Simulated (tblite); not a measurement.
# C3H9FSi2 (SMILES C=C([SiH3])C(F)[SiH3]), step by step, part 2 of 2

tblite 0.8.0. The steps go on from the part before.

## 4. A structure relaxation at IPEA1-xTB (run 6)

Contents of run.py:

```python
"""IPEA1-xTB geometry optimisation with ASE"""
import json
import numpy as np
from ase import Atom, Atoms
from tblite.ase import TBLite
from ase.units import Debye
from ase.optimize import BFGS

molecule = Atoms([
    Atom("C", (0.107500, -1.518200, -1.396500)),
    Atom("C", (0.360700, -0.535700, -0.493500)),
    Atom("Si", (1.533200, -0.869900, 0.885100)),
    Atom("C", (-0.104500, 0.898200, -0.573000)),
    Atom("F", (-0.666100, 1.116900, -1.846700)),
    Atom("Si", (-1.559500, 1.357300, 0.630000)),
    Atom("H", (0.493200, -2.478600, -1.374400)),
    Atom("H", (-0.577100, -1.235600, -2.239900)),
    Atom("H", (2.676200, -1.718000, 0.460000)),
    Atom("H", (0.848200, -1.544600, 2.029200)),
    Atom("H", (2.098400, 0.420700, 1.407800)),
    Atom("H", (0.660500, 1.612000, -0.425900)),
    Atom("H", (-2.035900, 2.782500, 0.435700)),
    Atom("H", (-2.774300, 0.471100, 0.492000)),
    Atom("H", (-1.082200, 1.191100, 2.039500)),
])
start = molecule.get_positions()

molecule.calc = TBLite(method="IPEA1-xTB", charge=0, multiplicity=1, verbosity=0)
opt = BFGS(molecule, trajectory="opt.traj", logfile="-")
done = opt.run(fmax=0.005, steps=400)
print("converged:", done, "after", opt.nsteps, "steps")
print(f"Potential energy: {molecule.get_potential_energy():.6f} eV")
print(f"Dipole: {np.linalg.norm(molecule.get_dipole_moment()) / Debye:.4f} D")
print("Charges:", np.round(molecule.get_charges(), 4))
print("Final positions (angstrom):")
for a in molecule:
    print(f"{a.symbol:<2} {a.x:12.6f} {a.y:12.6f} {a.z:12.6f}")
print(f"largest displacement {np.linalg.norm(molecule.positions - start, axis=1).max():.4f} angstrom")
json.dump(dict(energy=molecule.get_potential_energy(), forces=molecule.get_forces().tolist(), dipole=molecule.get_dipole_moment().tolist(), charges=molecule.get_charges().tolist(),
               symbols=molecule.get_chemical_symbols(), start=start.tolist(), final=molecule.positions.tolist(), success=bool(done)), open("results.json", "w"))
```

Command:

```
python run.py
```

Standard output:

```text
Step     Time          Energy          fmax
BFGS:    0 hh:mm:ss     -583.698427        4.907578
BFGS:    1 hh:mm:ss     -584.079936        2.435640
BFGS:    2 hh:mm:ss     -584.245389        0.984133
BFGS:    3 hh:mm:ss     -584.291454        1.020163
BFGS:    4 hh:mm:ss     -584.308000        0.555059
BFGS:    5 hh:mm:ss     -584.316922        0.358597
BFGS:    6 hh:mm:ss     -584.326087        0.263568
BFGS:    7 hh:mm:ss     -584.330463        0.260214
BFGS:    8 hh:mm:ss     -584.340617        0.360954
BFGS:    9 hh:mm:ss     -584.349116        0.330708
BFGS:   10 hh:mm:ss     -584.355891        0.223336
BFGS:   11 hh:mm:ss     -584.361033        0.217788
BFGS:   12 hh:mm:ss     -584.367708        0.291949
BFGS:   13 hh:mm:ss     -584.376048        0.394721
BFGS:   14 hh:mm:ss     -584.386706        0.365499
BFGS:   15 hh:mm:ss     -584.399604        0.283991
BFGS:   16 hh:mm:ss     -584.412551        0.288106
BFGS:   17 hh:mm:ss     -584.422393        0.347924
BFGS:   18 hh:mm:ss     -584.432045        0.321718
BFGS:   19 hh:mm:ss     -584.438386        0.376447
BFGS:   20 hh:mm:ss     -584.443959        0.155845
BFGS:   21 hh:mm:ss     -584.447234        0.152273
BFGS:   22 hh:mm:ss     -584.451716        0.185211
BFGS:   23 hh:mm:ss     -584.455580        0.190733
BFGS:   24 hh:mm:ss     -584.458109        0.119659
BFGS:   25 hh:mm:ss     -584.459205        0.065769
BFGS:   26 hh:mm:ss     -584.460032        0.078888
[... 114 lines of this table left out ...]
BFGS:  141 hh:mm:ss     -584.511274        0.028631
BFGS:  142 hh:mm:ss     -584.511588        0.039073
BFGS:  143 hh:mm:ss     -584.511809        0.048271
BFGS:  144 hh:mm:ss     -584.511978        0.035199
BFGS:  145 hh:mm:ss     -584.512096        0.014969
BFGS:  146 hh:mm:ss     -584.512166        0.014351
BFGS:  147 hh:mm:ss     -584.512197        0.010646
BFGS:  148 hh:mm:ss     -584.512210        0.006549
BFGS:  149 hh:mm:ss     -584.512216        0.006793
BFGS:  150 hh:mm:ss     -584.512226        0.006125
BFGS:  151 hh:mm:ss     -584.512234        0.007211
BFGS:  152 hh:mm:ss     -584.512244        0.007001
BFGS:  153 hh:mm:ss     -584.512249        0.004023
converged: True after 153 steps
Potential energy: -584.512249 eV
Dipole: 1.0865 D
Charges: [-0.0292 -0.0325  0.1393  0.0537 -0.141   0.1806  0.0405  0.0367 -0.0497
 -0.0466 -0.0537  0.0657 -0.0505 -0.0559 -0.0573]
Final positions (angstrom):
C      0.069867    -1.318773    -1.287281
C      0.484800    -0.458080    -0.339486
Si     1.818538    -0.951473     0.877756
C     -0.093833     0.923246    -0.242835
F     -0.813011     1.258913    -1.457612
Si    -1.798266     1.293929     0.494943
H      0.476309    -2.317721    -1.366963
H     -0.672742    -1.080859    -2.035924
H      2.227914    -2.294702     0.592245
H      1.325526    -0.864458     2.223614
H      2.932086    -0.054709     0.754180
H      0.705240     1.664554    -0.192217
H     -2.119438     2.648432     0.169989
H     -2.699616     0.350162    -0.085510
H     -1.865073     1.150740     1.924500
largest displacement 1.1611 angstrom
```

Run time: 8.5 s. Hardware: 1 thread of Intel Xeon at 2.50GHz (Skylake/Cascade Lake), shared host; peak memory 0.11 GiB.

Steps, from the record of the run:

```tsv
step	energy from the first frame kept (eV)	largest force (eV/Å)
0	0.0000	4.9076
7	-0.6320	0.2602
14	-0.6883	0.3655
21	-0.7488	0.1523
28	-0.7641	0.1439
35	-0.7735	0.0938
42	-0.7817	0.1406
49	-0.7887	0.1233
56	-0.7934	0.0559
63	-0.7953	0.0301
70	-0.7980	0.0631
77	-0.8032	0.0418
84	-0.8048	0.0315
91	-0.8068	0.0250
98	-0.8073	0.0115
105	-0.8075	0.0157
112	-0.8080	0.0513
119	-0.8092	0.0322
126	-0.8101	0.0280
133	-0.8112	0.0435
140	-0.8127	0.0247
147	-0.8138	0.0106
153	-0.8138	0.0040
```

After the run. Bond lengths: C1–C2 1.346 Å, C2–Si3 1.872 Å, C2–C4 1.501 Å, C4–F5 1.451 Å, C4–Si6 1.894 Å, C1–H7 1.081 Å, C1–H8 1.081 Å, Si3–H9 1.433 Å, Si3–H10 1.436 Å, Si3–H11 1.435 Å, C4–H12 1.091 Å, Si6–H13 1.429 Å, Si6–H14 1.428 Å, Si6–H15 1.438 Å. Some angles: C1–C2–Si3 120.6°, C1–C2–C4 121.0°, Si3–C2–C4 118.4°, C2–C4–F5 110.5°, C2–C4–Si6 123.5°, F5–C4–Si6 80.5°, C2–C1–H7 121.8°, C2–C1–H8 124.0°, C2–Si3–H9 108.7°, C2–Si3–H10 110.4°.

Run 2 isn't shown in full; the table further down has it.

## 5. The harmonic vibrations at IPEA1-xTB (run 3)

Contents of script.py:

```python
import json
import numpy as np
from tblite.interface import Calculator
from tblite.interface import symbols_to_numbers
from ase.data import atomic_masses

geometry = """
C      0.066379    -1.319334    -1.284597
C      0.484289    -0.458683    -0.338137
Si     1.820395    -0.951598     0.876658
C     -0.092640     0.923328    -0.241238
F     -0.809050     1.260966    -1.457098
Si    -1.798449     1.294069     0.493450
H      0.470704    -2.319123    -1.364055
H     -0.676842    -1.080577    -2.032330
H      2.224650    -2.296870     0.594292
H      1.331287    -0.857537     2.223353
H      2.936219    -0.058796     0.746097
H      0.707112     1.663723    -0.188110
H     -2.118011     2.649014     0.168581
H     -2.698824     0.351325    -0.090108
H     -1.868918     1.149293     1.922643
"""
lines = [l.split() for l in geometry.strip().splitlines()]
symbols = [l[0] for l in lines]
numbers = np.array(symbols_to_numbers(symbols))
positions = np.array([l[1:4] for l in lines], float) / 0.52917721

calculator = Calculator("IPEA1-xTB", numbers, positions, charge=0, uhf=0)
calculator.set("verbosity", 0)
calculator.set("accuracy", 1)
wfn = calculator.singlepoint()
h = 0.005  # bohr
n = positions.size
H, D = np.zeros((n, n)), np.zeros((n, 3))
for a in range(n):
    g, d = [], []
    for sign in (1, -1):
        x = positions.ravel().copy()
        x[a] += sign * h
        calculator.update(x.reshape(-1, 3))
        y = calculator.singlepoint()
        g.append(y.get('gradient').ravel())
        d.append(y.get('dipole'))
    H[a], D[a] = (g[0] - g[1]) / (2 * h), (d[0] - d[1]) / (2 * h)
mass = np.repeat(atomic_masses[numbers], 3)
H = (H + H.T) / 2 / np.sqrt(np.outer(mass, mass))
# project out translations and rotations
com = positions - atomic_masses[numbers] @ positions / atomic_masses[numbers].sum()
T = [np.tile(v, len(numbers)) for v in np.eye(3)] + [np.cross(com, v).ravel() for v in np.eye(3)]
U, sv, _ = np.linalg.svd((np.array(T) * np.sqrt(mass)).T)
Q = U[:, (sv > 1e-3 * sv.max()).sum():]
w, V = np.linalg.eigh(Q.T @ H @ Q)
freq = np.sign(w) * np.sqrt(np.abs(w)) * 5140.487
inten = (((Q @ V).T / np.sqrt(mass)) @ D) ** 2
inten = inten.sum(axis=1) * 974.88
print(f"E = {wfn.get('energy'):.8f} Eh, max gradient {np.abs(wfn.get('gradient')).max():.2e} Eh/bohr")
print("mode   frequency/cm^-1   IR/(km/mol)")
for i, (v, s) in enumerate(zip(freq, inten), 1):
    print(f"{i:4d} {v:14.2f} {s:14.3f}")
zpe = freq[freq > 0].sum() / 2 / 219474.63
print(f"imaginary modes: {(freq < -10).sum()}, zero-point energy {zpe:.6f} Eh = {zpe * 27.211386:.4f} eV")
out = {k: np.asarray(wfn.get(k)).tolist() for k in ("energy", "gradient", "charges", "dipole", "orbital-energies", "orbital-occupations")}
out.update(symbols=symbols, positions=(positions * 0.529177210903).tolist(), frequencies=freq.tolist(), intensities=inten.tolist(), zpe=zpe)
json.dump(out, open("results.json", "w"))
```

Command:

```
python script.py
```

Standard output:

```text
E = -21.48042937 Eh, max gradient 2.83e-05 Eh/bohr
mode   frequency/cm^-1   IR/(km/mol)
   1          25.59          1.755
   2         103.61          0.171
   3         117.84          2.036
   4         150.19          1.620
   5         261.26          3.600
   6         264.19         48.865
   7         327.22          2.537
   8         344.34         19.670
   9         437.75         31.690
  10         594.12          5.896
  11         620.32        211.342
  12         621.54        335.261
  13         643.53        199.893
  14         691.09         51.672
  15         780.82         49.716
  16         836.35        302.109
  17         841.63        105.950
  18         865.80        538.357
  19         878.28        213.044
  20         895.91        233.363
  21         907.64        218.879
  22         932.55        352.408
  23         965.43        138.025
  24        1012.11         57.728
  25        1080.31         19.917
  26        1228.59         66.309
  27        1279.94         56.549
  28        1397.15          4.872
  29        1571.88          8.504
  30        1770.64         22.412
  31        2553.47        157.748
  32        2555.87        501.382
  33        2571.40        348.562
  34        2602.23         81.609
  35        2607.72        314.930
  36        2629.84         84.467
  37        3470.44         26.117
  38        3603.35         46.143
  39        3622.23         37.057
imaginary modes: 0, zero-point energy 0.110865 Eh = 3.0168 eV
```

It took 3.6 s on 1 thread of Intel Xeon at 2.50GHz (Skylake/Cascade Lake), shared host; peak memory 0.11 GiB.

## 6. All runs side by side

```tsv
run	fmax	displacement	energy (Eh)	dipole moment (D)	wall time
4	0.05	–	-21.479650	1.27	4.5 s
5	0.02	–	-21.480187	1.31	6.1 s
6	0.005	–	-21.480429	1.09	8.5 s
2	–	0.002	-21.480429	1.09	4.2 s
3	–	0.005	-21.480429	1.09	3.6 s
```

## 7. What came out

What follows sums up all 2 parts.

```
                                     quantity         value
               run 3, IPEA1-xTB: total energy  -21.48043 Eh
              run 3, IPEA1-xTB: dipole moment        1.09 D
                run 3, IPEA1-xTB: HOMO energy     -11.75 eV
                run 3, IPEA1-xTB: LUMO energy      -6.84 eV
              run 3, IPEA1-xTB: HOMO–LUMO gap       4.91 eV
   run 3, IPEA1-xTB: largest force on an atom    0.002 eV/Å
 run 3, IPEA1-xTB: lowest harmonic wavenumber       26 cm⁻¹
run 3, IPEA1-xTB: highest harmonic wavenumber     3622 cm⁻¹
          run 3, IPEA1-xTB: zero-point energy  291.1 kJ/mol
```

In words: All runs together took 27 s, the longest 8.5 s.
